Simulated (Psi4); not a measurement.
# GaH2OF (SMILES [OH][GaH][F]) at M06-L/cc-pVDZ

Aim: the vertical ionisation energy of GaH2OF at M06-L/cc-pVDZ, from 2 runs. 

The calculation is run with Psi4 1.11.

**1. The molecule**

GaH2OF has 5 atoms, charge 0, and is taken as a singlet. SMILES: `[OH][GaH][F]`. Geometry: relaxed at PBE0-D4/def2-TZVP. This is one conformer, not always the lowest.

Bond lengths: O1–Ga2 1.771 Å, Ga2–F3 1.746 Å, O1–H4 0.959 Å, Ga2–H5 1.545 Å. Angles: O1–Ga2–F3 111.1°, O1–Ga2–H5 128.8°, F3–Ga2–H5 120.0°, Ga2–O1–H4 114.5°.

**2. Energy and gradient at M06-L/cc-pVDZ**

Input file job.in:

```
memory 2200 mb

molecule geom {
  0 1
  O     -1.130400    -0.588700    -0.283800
  Ga     0.383700     0.280500     0.015600
  F      0.438300     1.777800    -0.881200
  H     -1.210600    -1.420700     0.187200
  H      1.569000    -0.122600     0.920900
  symmetry c1
}

set globals {
  basis                cc-pVDZ
  reference            rks
  puream               true
  e_convergence        1e-09
  d_convergence        1e-08
  scf_type             pk
  dft_radial_points    99
  dft_spherical_points 590
}

e_tot, wfn = gradient('m06-l', return_wfn=True)
```

Launch:

```sh
$ psi4 -i job.in -o job.out -n 1
```

job.out:

```text
[...]
  Running in c1 symmetry.
[...]
  Nuclear repulsion =  198.339104248547613
[...]
  Multiplicity = 1
[...]
  Nalpha       = 25
  Nbeta        = 25
[...]
    Number of basis functions: 65
[...]
   @RKS iter   1: -2100.48155425320374   -3.25677e+00   1.61617e-02 ADIIS/DIIS
[...]
   @RKS iter  12: -2101.08468737565045   -1.81899e-12   3.36666e-09 DIIS
[...]
    Orbital Energies [Eh]
    ---------------------
    Doubly Occupied:
       1A   -371.985348     2A    -45.883542     3A    -40.541484
       4A    -40.536813     5A    -40.536431     6A    -24.455836
       7A    -18.975018     8A     -5.541741     9A     -3.784130
      10A     -3.774160    11A     -3.772368    12A     -1.105865
      13A     -0.967941    14A     -0.798931    15A     -0.798130
      16A     -0.796257    17A     -0.791065    18A     -0.784859
      19A     -0.469132    20A     -0.403820    21A     -0.347969
      22A     -0.332006    23A     -0.324924    24A     -0.289289
      25A     -0.281517
[...]
  @RKS Final Energy: -2101.08468737565045
   => Energetics <=
    Nuclear Repulsion Energy =            198.3391042485476135
    One-Electron Energy =               -3323.6687352543858651
    Two-Electron Energy =                1119.1288696392082329
    DFT Exchange-Correlation Energy =     -94.8839260090205414
    Empirical Dispersion Energy =           0.0000000000000000
    VV10 Nonlocal Energy =                  0.0000000000000000
    Total Energy =                      -2101.0846873756504465
[...]
 Multipole Moments:
 ------------------------------------------------------------------------------------
     Multipole            Electronic (a.u.)      Nuclear  (a.u.)        Total (a.u.)
 ------------------------------------------------------------------------------------
 L = 1.  Multiply by 2.5417464519 to convert [e a0] to [Debye]
 Dipole X            :          2.0103016           -1.6910212            0.3192803
 Dipole Y            :          1.7367860           -2.7318160           -0.9950299
 Dipole Z            :          0.0365179            0.7562426            0.7927604
 Magnitude           :                                                    1.3116759
[...]
  -Total Gradient:
     Atom            X                  Y                   Z
    ------   -----------------  -----------------  -----------------
       1        0.010446115424     0.000516271807     0.005458481224
       2       -0.009065571555     0.005836014001    -0.008631659225
       3       -0.000175641757    -0.011013822041     0.006723711883
       4       -0.000215914383     0.004384267667    -0.002832728914
       5       -0.001150475960     0.000053855830    -0.000668805939
[...]
```

Run time: 63 s. Hardware: 1 thread of Intel Xeon Platinum 8259CL at 2.50GHz (Skylake/Cascade Lake), shared host; peak memory 1.6 GiB.

**3. The doublet cation: a single-point energy at UM06-L/cc-pVDZ**

Input file input.inp:

```
memory 2.2 GB

molecule mol {
  1 2
  O     -1.130400    -0.588700    -0.283800
  Ga     0.383700     0.280500     0.015600
  F      0.438300     1.777800    -0.881200
  H     -1.210600    -1.420700     0.187200
  H      1.569000    -0.122600     0.920900
  symmetry c1
}

set globals {
  basis                cc-pVDZ
  reference            uks
  puream               true
  e_convergence        1e-09
  d_convergence        1e-08
  scf_type             pk
  dft_radial_points    99
  dft_spherical_points 590
  maxiter              100
}

e_tot, wfn = energy('m06-l', return_wfn=True)
oeprop(wfn, 'MAYER_INDICES', 'MULLIKEN_CHARGES', 'LOWDIN_CHARGES')
print_variables()
```

Launch:

```sh
$ psi4 -i input.inp -o input.out -n 1
```

input.out, shortened:

```text
[...]
  Running in c1 symmetry.
[...]
  Nuclear repulsion =  198.339104248547613
[...]
  Multiplicity = 2
[...]
  Nalpha       = 25
  Nbeta        = 24
[...]
    Number of basis functions: 65
[...]
   @UKS iter   1: -2100.10464839221322   -2.87986e+00   1.56293e-02 ADIIS/DIIS
[...]
   @UKS iter  42: -2100.66614181368868   -9.09495e-13   8.23208e-09 DIIS
[...]
   @S^2 Observed:                7.592372042E-01
[...]
  @UKS Final Energy: -2100.66614181368868
   => Energetics <=
    Nuclear Repulsion Energy =            198.3391042485476135
    One-Electron Energy =               -3308.8679484571657667
    Two-Electron Energy =                1104.3541982445040048
    DFT Exchange-Correlation Energy =     -94.4914958495748891
    Empirical Dispersion Energy =           0.0000000000000000
    VV10 Nonlocal Energy =                  0.0000000000000000
    Total Energy =                      -2100.6661418136886823
[...]
 Multipole Moments:
 ------------------------------------------------------------------------------------
     Multipole            Electronic (a.u.)      Nuclear  (a.u.)        Total (a.u.)
 ------------------------------------------------------------------------------------
 L = 1.  Multiply by 2.5417464519 to convert [e a0] to [Debye]
 Dipole X            :          1.8117107           -1.6910212            0.1206895
 Dipole Y            :          1.1685696           -2.7318160           -1.5632464
 Dipole Z            :          0.3519542            0.7562426            1.1081967
 Magnitude           :                                                    1.9200013
[...]
  Mulliken Charges: (a.u.)
   Center  Symbol    Alpha    Beta     Spin     Total
       1     O     4.36658  3.81313  0.55344 -0.17971
       2    GA    14.99228 14.99490 -0.00262  1.01282
       3     F     4.73397  4.48826  0.24571 -0.22222
       4     H     0.36351  0.37627 -0.01275  0.26022
       5     H     0.54367  0.32744  0.21623  0.12888
   Total alpha = 25.00000, Total beta = 24.00000, Total charge =  1.00000
  Lowdin Charges: (a.u.)
   Center  Symbol    Alpha    Beta     Spin     Total
       1     O     4.18468  3.66766  0.51702  0.14766
[...]
```

It took 83 s on 1 thread of Intel Xeon Platinum 8259CL at 2.50GHz (Skylake/Cascade Lake), shared host; peak memory 1.6 GiB.

**4. Summary of results**

At M06-L/cc-pVDZ:

| quantity | value |
| --- | --- |
| singlet GaH2OF: total energy | -2101.08469 Eh |
| singlet GaH2OF: dipole moment | 3.33 D |
| singlet GaH2OF: HOMO energy | -7.66 eV |
| singlet GaH2OF: LUMO energy | -1.10 eV |
| singlet GaH2OF: HOMO–LUMO gap | 6.56 eV |
| singlet GaH2OF: largest force on an atom | 0.710 eV/Å |
| doublet cation: total energy | -2100.66614 Eh |
| doublet cation: HOMO energy (highest over α and β) | -15.47 eV |
| doublet cation: LUMO energy (lowest over α and β) | -14.91 eV |
| doublet cation: ⟨S²⟩ | 0.759 |
| vertical ionisation energy (to the doublet cation) | 11.389 eV |

Removing an electron at fixed nuclei costs 11.39 eV (263 kcal/mol). The largest force (singlet GaH2OF) is 0.71 eV/Å: the shape isn't a stationary point for this species at this level. The negative HOMO energy of the first species, 7.66 eV, lies 3.73 eV below that difference. Mulliken charges (doublet cation) run from -0.22 on F3 to +1.01 on Ga2.
